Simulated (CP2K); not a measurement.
# revPBE-D3(BJ)/TZV2P-MOLOPT-PBE-GTH (core potential) run of CHF3O3S (triflic acid)

What is the energy change on altering one bond length of CHF3O3S (triflic acid) at revPBE-D3(BJ)/TZV2P-MOLOPT-PBE-GTH (core potential)? 

The results are computed with CP2K 2026.2.

4 further runs of the same task are left out: 4 set aside as unsound or not needed.

### Step 1. The structure to begin with

CHF3O3S has 9 atoms, charge 0, and is taken as a singlet. As SMILES, `O=S(=O)(O)C(F)(F)F`. Geometry: relaxed at PBE0-D4/def2-TZVP. This is one conformer, not always the lowest.

Bond lengths: O1–S2 1.422 Å, S2–O3 1.414 Å, S2–O4 1.577 Å, S2–C5 1.848 Å, C5–F6 1.327 Å, C5–F7 1.320 Å, C5–F8 1.319 Å, O4–H9 0.968 Å. Some angles: O1–S2–O3 123.8°, O1–S2–O4 109.3°, O1–S2–C5 106.8°, O3–S2–O4 107.4°, O3–S2–C5 107.2°, O4–S2–C5 99.5°, S2–C5–F6 109.4°, S2–C5–F7 108.8°, S2–C5–F8 110.4°, F6–C5–F7 109.4°.

### Step 2. A single-point energy at revPBE-D3(BJ)/TZV2P-MOLOPT-PBE-GTH (core potential)

Contents of job.inp:

```
&GLOBAL
   PROJECT_NAME job
   RUN_TYPE ENERGY
   PRINT_LEVEL MEDIUM
&END GLOBAL

&FORCE_EVAL
   METHOD Quickstep
   &DFT
      BASIS_SET_FILE_NAME BASIS_MOLOPT_UZH
      POTENTIAL_FILE_NAME POTENTIAL_UZH
      &QS
         METHOD GPW
         EPS_DEFAULT 1.0E-10
      &END QS
      &MGRID
         CUTOFF 400
         REL_CUTOFF 50
         NGRIDS 4
      &END MGRID
      &POISSON
         PERIODIC NONE
         POISSON_SOLVER MULTIPOLE
      &END POISSON
      &SCF
         SCF_GUESS ATOMIC
         EPS_SCF 1.0E-06
         MAX_SCF 80
         ADDED_MOS 10
         &DIAGONALIZATION
            ALGORITHM STANDARD
         &END DIAGONALIZATION
         &MIXING
            METHOD BROYDEN_MIXING
            ALPHA 0.3
            NBUFFER 8
         &END MIXING
      &END SCF
      &XC
         &XC_FUNCTIONAL
            &PBE
               PARAMETRIZATION REVPBE
            &END PBE
         &END XC_FUNCTIONAL
         &VDW_POTENTIAL
            POTENTIAL_TYPE PAIR_POTENTIAL
            &PAIR_POTENTIAL
               TYPE DFTD3(BJ)
               PARAMETER_FILE_NAME dftd3.dat
               REFERENCE_FUNCTIONAL revPBE
               R_CUTOFF 15
            &END PAIR_POTENTIAL
         &END VDW_POTENTIAL
      &END XC
      &PRINT
         &MOMENTS
            PERIODIC F
            REFERENCE COM
            MAX_MOMENT 1
         &END MOMENTS
         &MO ON
            ENERGIES T
            OCCUPATION_NUMBERS T
            NDIGITS 6
            &EACH
               QS_SCF 0
            &END EACH
            ADD_LAST NUMERIC
         &END MO
         &HIRSHFELD OFF
         &END HIRSHFELD
      &END PRINT
   &END DFT
   &SUBSYS
      &CELL
         ABC 9.6 10.6 10.5
         PERIODIC NONE
      &END CELL
      &COORD
         SCALED T
         O    0.63457344   0.44680047   0.57382857
         S    0.51328281   0.42820896   0.49846000
         O    0.49723906   0.32833066   0.41042762
         O    0.38086198   0.42830236   0.58738857
         C    0.48251510   0.57685708   0.41087905
         F    0.47421406   0.67166934   0.49310857
         F    0.58785365   0.59642217   0.33256667
         F    0.36542656   0.56997972   0.34544476
         H    0.40373385   0.46867500   0.66743333
      &END COORD
      &KIND O
         BASIS_SET TZV2P-MOLOPT-PBE-GTH-q6
         POTENTIAL GTH-PBE-q6
      &END KIND
      &KIND S
         BASIS_SET TZV2P-MOLOPT-PBE-GTH-q6
         POTENTIAL GTH-PBE-q6
      &END KIND
      &KIND C
         BASIS_SET TZV2P-MOLOPT-PBE-GTH-q4
         POTENTIAL GTH-PBE-q4
      &END KIND
      &KIND F
         BASIS_SET TZV2P-MOLOPT-PBE-GTH-q7
         POTENTIAL GTH-PBE-q7
      &END KIND
      &KIND H
         BASIS_SET TZV2P-MOLOPT-PBE-GTH-q1
         POTENTIAL GTH-PBE-q1
      &END KIND
   &END SUBSYS
&END FORCE_EVAL
```

Command:

```bash
$ OMP_NUM_THREADS=1 cp2k.psmp -i job.inp -o job.out
```

Log:

```text
CP2K| version string:                                       CP2K version 2026.2
[...]
 GLOBAL| Method name                                                        CP2K
[...]
 GLOBAL| Run type                                                         ENERGY
[...]
 DFT| Spin restricted Kohn-Sham (RKS) calculation                            RKS
 DFT| Multiplicity                                                             1
[...]
 DFT| Charge                                                                   0
[...]
 FUNCTIONAL| PBE:
[...]
 QS| Method:                                                                 GPW
[...]
 QS| Density cutoff [a.u.]:                                                200.0
[...]
 QS| Relative density cutoff [a.u.]:                                        25.0
[...]
                             - Atoms:                                          9
[...]
                             - Spherical basis functions:                    246
[...]
 Number of electrons:                                                         50
[...]
     1 NoMix/Diag. 0.30E+00    2.0     0.78686432      -137.9528326175 -1.38E+02
[...]
    22 Broy./Diag. 0.30E+00    3.1     0.00000069      -137.4231686021 -3.54E-06
  *** SCF run converged in    22 steps ***
[...]
  Overlap energy of the core charge distribution:               0.00000100822663
  Self energy of the core charge distribution:               -356.59579526958015
  Core Hamiltonian energy:                                    100.73220551221256
  Hartree energy:                                             147.67157322441037
  Exchange-correlation energy:                                -29.21113947517226
  Dispersion energy:                                           -0.02001360215767
  Total energy:                                              -137.42316860206054
[...]
                     Mulliken Population Analysis
 #  Atom  Element  Kind  Atomic population                           Net charge
       1     O        1          6.460403                             -0.460403
       2     S        2          4.991103                              1.008897
       3     O        1          6.436643                             -0.436643
       4     O        1          6.255574                             -0.255574
       5     C        3          3.238877                              0.761123
       6     F        4          7.253236                             -0.253236
       7     F        4          7.245682                             -0.245682
       8     F        4          7.241622                             -0.241622
       9     H        5          0.876859                              0.123141
 # Total charge                             50.000000                 -0.000000
[...]
  Dipole moment [Debye]
    X= -0.1285198E+01 Y=  0.1548006E+01 Z=  0.1766465E+01  Total=      2.6773970
 ENERGY| Total FORCE_EVAL ( QS ) energy [hartree]           -137.423168602060542
[...]
```

It took 66 s on 1 thread of Intel Xeon at 2.70GHz, shared host; peak memory 1.5 GiB.

### Step 3. The distorted shape

Contents of molecule.xyz:

```xyz
9

O      1.551503    -1.054580     1.261625
S      0.387113    -1.251650     0.470255
O      0.233093    -2.310360    -0.454085
O     -0.884127    -1.250660     1.404005
C      0.003130     0.796730    -0.725230
F     -0.076560     1.801740     0.138180
F      1.014380     1.004120    -1.547510
F     -1.120920     0.723830    -1.412290
H     -0.664557    -0.822710     2.244475
```

Contents of run.inp:

```
&FORCE_EVAL
 METHOD QUICKSTEP
 &DFT
  BASIS_SET_FILE_NAME BASIS_MOLOPT_UZH
  POTENTIAL_FILE_NAME POTENTIAL_UZH
  &QS
   METHOD GPW
   EPS_DEFAULT 1.0E-10
  &END QS
  # real-space grids
  &MGRID
   CUTOFF 400
   REL_CUTOFF 50
   NGRIDS 4
  &END MGRID
  # isolated system
  &POISSON
   PERIODIC NONE
   POISSON_SOLVER MULTIPOLE
  &END POISSON
  # SCF settings
  &SCF
   SCF_GUESS ATOMIC
   EPS_SCF 1.0E-06
   MAX_SCF 150
   ADDED_MOS 3
   &DIAGONALIZATION
    ALGORITHM STANDARD
   &END DIAGONALIZATION
   &MIXING
    METHOD BROYDEN_MIXING
    ALPHA 0.3
    NBUFFER 8
   &END MIXING
  &END SCF
  # exchange and correlation
  &XC
   &XC_FUNCTIONAL
    &PBE
     PARAMETRIZATION REVPBE
    &END PBE
   &END XC_FUNCTIONAL
   &VDW_POTENTIAL
    POTENTIAL_TYPE PAIR_POTENTIAL
    &PAIR_POTENTIAL
     TYPE DFTD3(BJ)
     PARAMETER_FILE_NAME dftd3.dat
     REFERENCE_FUNCTIONAL revPBE
     R_CUTOFF 15
    &END PAIR_POTENTIAL
   &END VDW_POTENTIAL
  &END XC
  &PRINT
   &MOMENTS
    PERIODIC F
    REFERENCE COM
    MAX_MOMENT 1
   &END MOMENTS
   &MO ON
    ENERGIES T
    OCCUPATION_NUMBERS T
    NDIGITS 6
    &EACH
     QS_SCF 0
    &END EACH
    ADD_LAST NUMERIC
   &END MO
   &HIRSHFELD OFF
   &END HIRSHFELD
  &END PRINT
 &END DFT
 &SUBSYS
  # box in angstrom
  &CELL
   ABC 9.7 11.1 10.8
   PERIODIC NONE
  &END CELL
  &TOPOLOGY
   COORD_FILE_NAME molecule.xyz
   COORD_FILE_FORMAT XYZ
   &CENTER_COORDINATES
   &END CENTER_COORDINATES
  &END TOPOLOGY
  &KIND O
   BASIS_SET TZV2P-MOLOPT-PBE-GTH-q6
   POTENTIAL GTH-PBE-q6
  &END KIND
  &KIND S
   BASIS_SET TZV2P-MOLOPT-PBE-GTH-q6
   POTENTIAL GTH-PBE-q6
  &END KIND
  &KIND C
   BASIS_SET TZV2P-MOLOPT-PBE-GTH-q4
   POTENTIAL GTH-PBE-q4
  &END KIND
  &KIND F
   BASIS_SET TZV2P-MOLOPT-PBE-GTH-q7
   POTENTIAL GTH-PBE-q7
  &END KIND
  &KIND H
   BASIS_SET TZV2P-MOLOPT-PBE-GTH-q1
   POTENTIAL GTH-PBE-q1
  &END KIND
 &END SUBSYS
&END FORCE_EVAL
&GLOBAL
 PROJECT_NAME run
 RUN_TYPE ENERGY
 PRINT_LEVEL MEDIUM
&END GLOBAL
```

Command:

```bash
$ OMP_NUM_THREADS=1 cp2k.psmp run.inp > run.out
```

Log, cut to the lines that bear on the results:

```text
CP2K| version string:                                       CP2K version 2026.2
[...]
 GLOBAL| Method name                                                        CP2K
[...]
 GLOBAL| Run type                                                         ENERGY
[...]
 DFT| Spin restricted Kohn-Sham (RKS) calculation                            RKS
 DFT| Multiplicity                                                             1
[...]
 DFT| Charge                                                                   0
[...]
 FUNCTIONAL| PBE:
[...]
 QS| Method:                                                                 GPW
[...]
 QS| Density cutoff [a.u.]:                                                200.0
[...]
 QS| Relative density cutoff [a.u.]:                                        25.0
[...]
                             - Atoms:                                          9
[...]
                             - Spherical basis functions:                    246
[...]
 Number of electrons:                                                         50
[...]
     1 NoMix/Diag. 0.30E+00    2.7     0.80354287      -137.7832018468 -1.38E+02
[...]
    22 Broy./Diag. 0.30E+00    3.6     0.00000085      -137.3907930764  4.41E-06
  *** SCF run converged in    22 steps ***
[...]
  Overlap energy of the core charge distribution:               0.00000100756620
  Self energy of the core charge distribution:               -356.59579526958015
  Core Hamiltonian energy:                                    100.40074304893663
  Hartree energy:                                             147.90992928673558
  Exchange-correlation energy:                                -29.08784726982143
  Dispersion energy:                                           -0.01782388024732
  Total energy:                                              -137.39079307641046
[...]
                     Mulliken Population Analysis
 #  Atom  Element  Kind  Atomic population                           Net charge
       1     O        1          6.377220                             -0.377220
       2     S        2          5.272809                              0.727191
       3     O        1          6.353599                             -0.353599
[...]
  Dipole moment [Debye]
    X= -0.1259411E+01 Y=  0.1492903E+01 Z=  0.1782071E+01  Total=      2.6439842
 ENERGY| Total FORCE_EVAL ( QS ) energy [hartree]           -137.390793076410461
[...]
```

It took 93 s on 1 thread of Intel Xeon at 2.70GHz, shared host; peak memory 1.6 GiB.

### Step 4. Results

At revPBE-D3(BJ)/TZV2P-MOLOPT-PBE-GTH (core potential):

```
                                                         quantity          value
                                        first shape: total energy  -137.42317 Eh
                                       first shape: dipole moment         2.68 D
                                         first shape: HOMO energy       -8.34 eV
                                         first shape: LUMO energy       -0.71 eV
                                       first shape: HOMO–LUMO gap        7.63 eV
                                   first shape: dispersion energy  -52.55 kJ/mol
                                    distorted shape: total energy  -137.39079 Eh
                                   distorted shape: dipole moment         2.64 D
                                     distorted shape: HOMO energy       -7.38 eV
                                     distorted shape: LUMO energy       -3.38 eV
                                   distorted shape: HOMO–LUMO gap        4.00 eV
                               distorted shape: dispersion energy  -46.80 kJ/mol
energy change with the S2–C5 bond stretched from 1.848 to 2.403 Å       0.881 eV
```

**Reading.** With the S2–C5 bond stretched from 1.848 to 2.403 Å the energy rises by 0.88 eV (85.0 kJ/mol). The first shape isn't relaxed at this level, so the change isn't measured from a minimum.
